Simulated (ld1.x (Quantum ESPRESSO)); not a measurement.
# He: an input that ld1.x accepts and what odd changes do to it

Aim: generate and test a potential, then make single odd or senseless changes to its input and see how the program answers each.

The numbers are computed with ld1.x (Quantum ESPRESSO) 7.5 (Wu–Cohen, fully relativistic, spin-unpolarised reference atom).

9 further runs of the same task are left out: 7 that didn't finish, 2 set aside as unsound or not needed.

### Step 1. The atom and the settings

Typed settings, in words:

* element: helium (He, Z = 2)
* type: norm-conserving RRKJ (Kleinman–Bylander form)
* frozen core: none
* valence charge: 2
* reference configuration: 1s2
* partial waves: 1s (bound): rc 0.45 bohr
* local potential: all-electron potential smoothed inside 0.40 bohr (lloc = -1)
* core correction: not asked for

An earlier all-electron run gives the scale for the radii.

All-electron outer shells of the reference configuration (Wu–Cohen, scalar-relativistic, ld1.x):

```json
{"shell": "1s", "level (eV)": "-15.61", "outermost node (bohr)": "–", "outermost maximum (bohr)": "0.57"}
```

### Step 2. The input that generates

Contents of He.in:

```
 &input
   title='He', zed=2., rel=2, dft='WC', iswitch=3,
   config='1s2', rel_dist='average',
   nld=1, rlderiv=0.50, eminld=-3.0, emaxld=5.0, deld=0.02
 /
 &inputp
   pseudotype=2, tm=.false., lloc=-1, rcloc=0.40,
   nlcc=.false.,
   file_pseudopw='He.UPF', file_wfcaegen='ae.wfc', file_wfcncgen='nc.wfc', file_beta='beta', file_chi='chi'
 /
1
1S  1  0   2.00   0.00  0.45  0.45  0.0
 &test
   configts(1)='1s2'
 /
```

On the command line:

```
ld1.x < He.in > He.out
```

What the program wrote to He.out (without the banner and most projector matrices):

```text
     Program LD1 v.7.5
     --------------------------- All-electron run ----------------------------

     He
     dirac relativistic calculation

     atomic number is  2.00
     dft =WC   lsd =0 sic =0 latt =0  beta=0.20 tr2=1.0E-14
     Exchange-correlation= WC
                           (   1   4  11   4   0   0   0)
     mesh = 985 r(mesh) = 100.16840 a.u. xmin = -7.00 dx = 0.01250
     1 Ry =  13.60569312 eV, c = 137.03599908

     n l j   nl                  e(Ry)          e(Ha)          e(eV)
     Spin orbit split results
     1 0 0.5 1S 1( 2.00)        -1.1475        -0.5737       -15.6120
     Averaged results
     1 0     1S 1( 2.00)        -1.1475        -0.5737       -15.6120

     final scf error:  5.8E-15 reached in  33 iterations

     Etot =      -5.743195 Ry,      -2.871597 Ha,     -78.140144 eV

     Ekin =       5.669611 Ry,       2.834805 Ha,      77.138985 eV
     Encl =     -13.412042 Ry,      -6.706021 Ha,    -182.480122 eV
     Eh   =       4.042842 Ry,       2.021421 Ha,      55.005669 eV
     Exc  =      -2.043606 Ry,      -1.021803 Ha,     -27.804676 eV

     normalization and overlap integrals

     s(1S/1S) =  1.000000  <r> =   0.9476  <r2> =    1.2573  r(max) =   0.5666

     ------------------------ End of All-electron run ------------------------

     --------------------- Generating NC pseudopotential ---------------------

      Generating local potential from pseudized AE potential:
      Matching radius rcloc =   0.4000

      Local pseudo, rcloc= 0.399 Estimated cut-off energy=   144.92 Ry

     Fully relativistic calculation: |psi|^2

     Wfc 1S LC norm =  0.99996226 SC norm =  0.00001368 missing  0.00002405

      Wfc   1S  rcut= 0.452  Estimated cut-off energy=      599.32 Ry
      This function has    0 nodes for 0 < r <    0.452

     ------------------- End of pseudopotential generation -------------------

     [... the all-electron block is printed once more ...]


     Computing logarithmic derivative in   0.50314
     Computing logarithmic derivative in   0.50314
     Computing the partial wave expansion
     R is outside the sphere for l=    0 j= 0.50

     ---------------------- Testing the pseudopotential ----------------------

     He
     dirac relativistic calculation

     atomic number is  2.00   valence charge is  2.00
     dft =WC   lsd =0 sic =0 latt =0  beta=0.20 tr2=1.0E-14
     mesh = 985 r(mesh) = 100.16840 xmin = -7.00 dx = 0.01250

     n l  j  nl             e AE (Ry)       e PS (Ry)    De AE-PS (Ry)
     1 0 0.5 1S   1( 2.00)       -1.14746       -1.14750        0.00005

     eps = 4.3E-15  iter =  4

     Etot =      -5.743195 Ry,      -2.871597 Ha,     -78.140144 eV
     Etotps =    -5.742128 Ry,      -2.871064 Ha,     -78.125630 eV

     Ekin =       5.593462 Ry,       2.796731 Ha,      76.102922 eV
     Encl =     -12.476593 Ry,      -6.238296 Ha,    -169.752692 eV
     Ehrt =       4.041477 Ry,       2.020738 Ha,      54.987095 eV
     Ecxc =      -2.041711 Ry,      -1.020856 Ha,     -27.778897 eV
     Epseu=      -0.858762 Ry,      -0.429381 Ha,     -11.684059 eV

     ---------------------- End of pseudopotential test ----------------------
```

Run time: 1.8 s. Hardware: 1 thread, shared host. This counts the later configuration tests of the new file too.

### Step 3. Transferability test

Contents of He.test.in:

```
 &input
   title='He', zed=2., rel=2, dft='WC', iswitch=2,
   config='1s2', rel_dist='average'
 /
 &test
   file_pseudo='He.UPF', nconf=3,
   configts(1)='1s2',
   configts(2)='1s1',
   configts(3)='1s1.5'
 /
```

On the command line:

```
ld1.x < He.test.in > He.test.out
```

He.test.out, the pseudopotential blocks:

```text
     ---------------------- Testing the pseudopotential ----------------------

     He
     dirac relativistic calculation

     atomic number is  2.00   valence charge is  2.00
     dft =WC   lsd =0 sic =0 latt =0  beta=0.20 tr2=1.0E-14
     mesh = 985 r(mesh) = 100.16840 xmin = -7.00 dx = 0.01250

     n l  j  nl             e AE (Ry)       e PS (Ry)    De AE-PS (Ry)
     1 0 0.5 1S   1( 2.00)       -1.14746       -1.14750        0.00005

     eps = 1.1E-16  iter =  8

     Etot =      -5.743195 Ry,      -2.871597 Ha,     -78.140144 eV
     Etotps =    -5.742128 Ry,      -2.871064 Ha,     -78.125630 eV

     Ekin =       5.593462 Ry,       2.796731 Ha,      76.102923 eV
     Encl =     -12.476593 Ry,      -6.238296 Ha,    -169.752692 eV
     Ehrt =       4.041477 Ry,       2.020738 Ha,      54.987095 eV
     Ecxc =      -2.041711 Ry,      -1.020856 Ha,     -27.778897 eV
     Epseu=      -0.858762 Ry,      -0.429381 Ha,     -11.684059 eV

     ---------------------- End of pseudopotential test ----------------------

     ---------------------- Testing the pseudopotential ----------------------

     He
     dirac relativistic calculation

     atomic number is  2.00   valence charge is  2.00
     dft =WC   lsd =0 sic =0 latt =0  beta=0.20 tr2=1.0E-14
     mesh = 985 r(mesh) = 100.16840 xmin = -7.00 dx = 0.01250

     n l  j  nl             e AE (Ry)       e PS (Ry)    De AE-PS (Ry)
     1 0 0.5 1S   1( 1.00)       -2.85488       -2.85455       -0.00033

     eps = 7.4E-17  iter =  9

     Etot =      -3.776990 Ry,      -1.888495 Ha,     -51.388572 eV
     Etotps =    -3.775998 Ry,      -1.887999 Ha,     -51.375064 eV
     dEtot_ae =       1.966204 Ry
     dEtot_ps =       1.966130 Ry,   Delta E=       0.000074 Ry

     Ekin =       3.695693 Ry,       1.847846 Ha,      50.282463 eV
     Encl =      -7.123060 Ry,      -3.561530 Ha,     -96.914169 eV
     Ehrt =       1.198354 Ry,       0.599177 Ha,      16.304431 eV
     Ecxc =      -0.980830 Ry,      -0.490415 Ha,     -13.344866 eV
     Epseu=      -0.566154 Ry,      -0.283077 Ha,      -7.702922 eV

     ---------------------- End of pseudopotential test ----------------------

     ---------------------- Testing the pseudopotential ----------------------

     He
     dirac relativistic calculation

     atomic number is  2.00   valence charge is  2.00
     dft =WC   lsd =0 sic =0 latt =0  beta=0.20 tr2=1.0E-14
     mesh = 985 r(mesh) = 100.16840 xmin = -7.00 dx = 0.01250

     n l  j  nl             e AE (Ry)       e PS (Ry)    De AE-PS (Ry)
     1 0 0.5 1S   1( 1.50)       -1.94852       -1.94848       -0.00004

     eps = 3.7E-16  iter =  7

     Etot =      -4.974188 Ry,      -2.487094 Ha,     -67.677282 eV
     Etotps =    -4.973114 Ry,      -2.486557 Ha,     -67.662665 eV
     dEtot_ae =       0.769006 Ry
     dEtot_ps =       0.769014 Ry,   Delta E=      -0.000007 Ry

     Ekin =       4.856300 Ry,       2.428150 Ha,      66.073322 eV
     Encl =     -10.043558 Ry,      -5.021779 Ha,    -136.649562 eV
     Ehrt =       2.491575 Ry,       1.245788 Ha,      33.899605 eV
     Ecxc =      -1.533830 Ry,      -0.766915 Ha,     -20.868814 eV
     Epseu=      -0.743602 Ry,      -0.371801 Ha,     -10.117218 eV

     ---------------------- End of pseudopotential test ----------------------
```

The tests as a table, with energies relative to 1s2.

```csv
valence configuration,charge,ΔE all-electron (eV),error AE − PS (meV)
1s1,+1,26.752,+1.0
1s1.5,+0.5,10.463,-0.1
```

### Step 4. Scattering by logarithmic derivatives

Taken from the files of the generation run. The phase is arctan(r·u′/u) with u = r·R, unwrapped, with energies in Ry. A pole is an energy at which the radial function vanishes at the test radius. The pseudo phase is shifted by a multiple of π to meet the all-electron one at the reference energy. Levels narrower than the energy grid can be missing from the poles. The last column is the largest difference on the grid between −1 and +1 Ry.

| channel | radius (bohr) | reference (Ry) | poles AE | poles PS | window around the reference with phases within 0.05 rad (Ry) | largest difference near zero (rad) |
| --- | --- | --- | --- | --- | --- | --- |
| s | 0.50 | -1.15 | none | none | the whole range | 0.000 |

Phases (rad) along the scan:

| E (Ry) | s AE | s PS |
| --- | --- | --- |
| -3.00 | 0.337 | 0.337 |
| -2.52 | 0.280 | 0.280 |
| -2.04 | 0.220 | 0.220 |
| -1.56 | 0.157 | 0.157 |
| -1.08 | 0.089 | 0.089 |
| -0.60 | 0.019 | 0.019 |
| -0.12 | -0.053 | -0.053 |
| 0.36 | -0.127 | -0.127 |
| 0.84 | -0.203 | -0.203 |
| 1.32 | -0.279 | -0.278 |
| 1.80 | -0.354 | -0.353 |
| 2.28 | -0.428 | -0.427 |
| 2.76 | -0.499 | -0.499 |
| 3.24 | -0.569 | -0.568 |
| 3.72 | -0.635 | -0.634 |
| 4.20 | -0.698 | -0.697 |
| 4.68 | -0.757 | -0.756 |

### Step 5. Cutoff and ghost test in a Bessel basis

This step uses the generator's waves and projectors in a separate script. Basis: spherical Bessel functions vanishing at 20 bohr, q² up to the cutoff; potential fixed at the reference.

All-electron valence levels (Ry): 1s -1.1475. The lowest levels of each channel (Ry) by cutoff; the last column sums, over occupied levels, occupation times the distance from the level at 400 Ry. A positive value at high cutoff is not a bound level.

| cutoff (Ry) | s #1 | p #1 | d #1 | f #1 | Σ f·Δε (mRy) |
| --- | --- | --- | --- | --- | --- |
| 8 | -0.6244 | 0.0455 | 0.0822 | 0.1218 | 1046.1 |
| 15 | -0.7792 | 0.0455 | 0.0822 | 0.1218 | 736.3 |
| 25 | -0.9031 | 0.0455 | 0.0822 | 0.1218 | 488.5 |
| 40 | -1.0046 | 0.0455 | 0.0822 | 0.1218 | 285.5 |
| 55 | -1.0540 | 0.0455 | 0.0822 | 0.1218 | 186.9 |
| 90 | -1.1063 | 0.0455 | 0.0822 | 0.1218 | 82.1 |
| 120 | -1.1253 | 0.0455 | 0.0822 | 0.1218 | 44.1 |
| 180 | -1.1413 | 0.0455 | 0.0822 | 0.1218 | 12.2 |
| 200 | -1.1436 | 0.0455 | 0.0822 | 0.1218 | 7.6 |
| 260 | -1.1464 | 0.0455 | 0.0822 | 0.1218 | 2.1 |
| 300 | -1.1470 | 0.0455 | 0.0822 | 0.1218 | 0.7 |
| 400 | -1.1474 | 0.0455 | 0.0822 | 0.1218 | 0.0 |

The sum stays within 10 mRy from 200 Ry and within 1 mRy from 300 Ry. The sum leaves out empty levels, which can need more. Ghost test: no level below the all-electron spectrum of its channel (s, p, d, f tested).

### Step 6. Changed on purpose: threshold tr2=1e-8

Edit He.in of step 2 so:

```diff
@@ -1,3 +1,3 @@
  &input
-   title='He', zed=2., rel=2, dft='WC', iswitch=3,
+   title='He', zed=2., rel=2, dft='WC', iswitch=3, tr2=1e-8,
    config='1s2', rel_dist='average',
```

On the command line:

```
ld1.x < He.in > He.out
```

What the program wrote to He.out (without the banner and most projector matrices):

```text
[... the first 68 lines are left out ...]
     1 0 0.5 1S   1( 2.00)       -1.14749       -1.14754        0.00006

     eps = 2.5E-11  iter =  3

     Etot =      -5.743264 Ry,      -2.871632 Ha,     -78.141082 eV
     Etotps =    -5.742217 Ry,      -2.871108 Ha,     -78.126837 eV

     Ekin =       5.593455 Ry,       2.796727 Ha,      76.102832 eV
     Encl =     -12.476682 Ry,      -6.238341 Ha,    -169.753908 eV
     Ehrt =       4.041487 Ry,       2.020744 Ha,      54.987236 eV
     Ecxc =      -2.041716 Ry,      -1.020858 Ha,     -27.778957 eV
     Epseu=      -0.858761 Ry,      -0.429380 Ha,     -11.684039 eV

     ---------------------- End of pseudopotential test ----------------------
```

It took 0.89 s on 1 thread, shared host.

The program runs through. The occupied levels of its test differ from the all-electron ones by at most 0.00006 Ry, against 0.00005 Ry before the change. Levels of the reference alone can't show what the change does to scattering or transferability.

### Step 7. Changed on purpose: radius of 1S set to 8.00 bohr

Edit He.in of step 2 so:

```diff
@@ -11,3 +11,3 @@
 1
-1S  1  0   2.00   0.00  0.45  0.45  0.0
+1S  1  0   2.00   0.00  8.00  8.00  0.0
  &test
```

On the command line:

```
ld1.x < He.in > He.out
```

The output, He.out (without the banner and most projector matrices):

```text
[... the first 11 lines are left out ...]
     Fully relativistic calculation: |psi|^2

     Wfc 1S LC norm =  0.99996226 SC norm =  0.00003774 missing  0.00000000

      Wfc   1S  rcut= 8.019  Estimated cut-off energy=        4.21 Ry
     l=   0 Node at 3.14040829
      This function has    1 nodes for 0 < r <    8.019

 %%%%%%%%%%%%%%%%%%%%%%%%%%%%%%%%%%%%%%%%%%%%%%%%%%%%%%%%%%%%%%%%%%%%%%%%%%%%%%
     Error in routine compute_phi (1):
     phi has nodes before r_c
 %%%%%%%%%%%%%%%%%%%%%%%%%%%%%%%%%%%%%%%%%%%%%%%%%%%%%%%%%%%%%%%%%%%%%%%%%%%%%%

     stopping ...
```

Run time: 0.76 s. Hardware: 1 thread, shared host.

The program stops during the generation: "compute_phi: phi has nodes before r_c". The reason: the RRKJ expansion in Bessel functions gave a pseudo-wave with a node inside its radius.

### Step 8. Odd change: tm switched

Edit He.in of step 2 so:

```diff
@@ -6,3 +6,3 @@
  &inputp
-   pseudotype=2, tm=.false., lloc=-1, rcloc=0.40,
+   pseudotype=2, tm=.true., lloc=-1, rcloc=0.40,
    nlcc=.false.,
```

On the command line:

```
ld1.x < He.in > He.out
```

Output in He.out (without the banner and most projector matrices):

```text
[... the first 37 lines are left out ...]
     1 0 0.5 1S   1( 2.00)       -1.14746       -1.14751        0.00006

     eps = 9.1E-15  iter =  5

     Etot =      -5.743195 Ry,      -2.871597 Ha,     -78.140144 eV
     Etotps =    -5.742101 Ry,      -2.871050 Ha,     -78.125262 eV

     Ekin =       5.590505 Ry,       2.795253 Ha,      76.062698 eV
     Encl =     -12.475288 Ry,      -6.237644 Ha,    -169.734935 eV
     Ehrt =       4.041427 Ry,       2.020713 Ha,      54.986411 eV
     Ecxc =      -2.041659 Ry,      -1.020830 Ha,     -27.778191 eV
     Epseu=      -0.857086 Ry,      -0.428543 Ha,     -11.661245 eV

     ---------------------- End of pseudopotential test ----------------------
```

Run time: 0.89 s. Hardware: 1 thread, shared host.

The program runs through. The occupied levels of its test differ from the all-electron ones by at most 0.00006 Ry, against 0.00005 Ry before the change. Levels of the reference alone can't show what the change does to scattering or transferability.

### Step 9. Odd change: pseudo principal number of 1S raised by one

Edit He.in of step 2 so:

```diff
@@ -11,3 +11,3 @@
 1
-1S  1  0   2.00   0.00  0.45  0.45  0.0
+1S  2  0   2.00   0.00  0.45  0.45  0.0
  &test
```

On the command line:

```
ld1.x < He.in > He.out
```

What the program wrote to He.out (without the banner and most projector matrices):

```text
[... the first 28 lines are left out ...]
     ---------------------- Testing the pseudopotential ----------------------

     He
     dirac relativistic calculation

     atomic number is  2.00   valence charge is  2.00
     dft =WC   lsd =0 sic =0 latt =0  beta=0.20 tr2=1.0E-14
     mesh = 985 r(mesh) = 100.16840 xmin = -7.00 dx = 0.01250

     n l  j  nl             e AE (Ry)       e PS (Ry)    De AE-PS (Ry)
     1 0 0.5 1S   1( 2.00)       -1.14746       -1.14750        0.00005

     eps = 4.3E-15  iter =  4

     Etot =      -5.743195 Ry,      -2.871597 Ha,     -78.140144 eV
     Etotps =    -5.742128 Ry,      -2.871064 Ha,     -78.125630 eV

     Ekin =       5.593462 Ry,       2.796731 Ha,      76.102922 eV
     Encl =     -12.476593 Ry,      -6.238296 Ha,    -169.752692 eV
     Ehrt =       4.041477 Ry,       2.020738 Ha,      54.987095 eV
     Ecxc =      -2.041711 Ry,      -1.020856 Ha,     -27.778897 eV
     Epseu=      -0.858762 Ry,      -0.429381 Ha,     -11.684059 eV

     ---------------------- End of pseudopotential test ----------------------
```

It took 0.87 s on 1 thread, shared host.

The program runs through. The occupied levels of its test differ from the all-electron ones by at most 0.00005 Ry, against 0.00005 Ry before the change. The energy of the pseudo-atom is unchanged too, so the change had no effect.

### Step 10. How each run ended

The unchanged input:

| quantity | value |
| --- | --- |
| cutoffs for 10 and 1 mRy, occupied levels | 200 Ry and 300 Ry |
| bound ghosts | none found |
| largest test error (AE − PS) | +1.0 meV, for 1s1 |
| largest phase difference near zero energy, channels read | 0.000 rad |

| odd change | end |
| --- | --- |
| threshold tr2=1e-8 | ran through |
| radius of 1S set to 8.00 bohr | stopped |
| tm switched | ran through |
| pseudo principal number of 1S raised by one | ran through |

The unchanged input by itself. The worst unpolarised test, 1s1, is off by 1.0 meV on 26.8 eV; by total energies transferability rates as very good. The potential is very hard: the looser tolerance needs 200 Ry. It is free of bound ghosts as far as tested. Near zero energy the phases of the channels with partial waves agree within 0.001 rad.

3 of the 4 changed inputs ran to the end; their files were not put through the further tests.
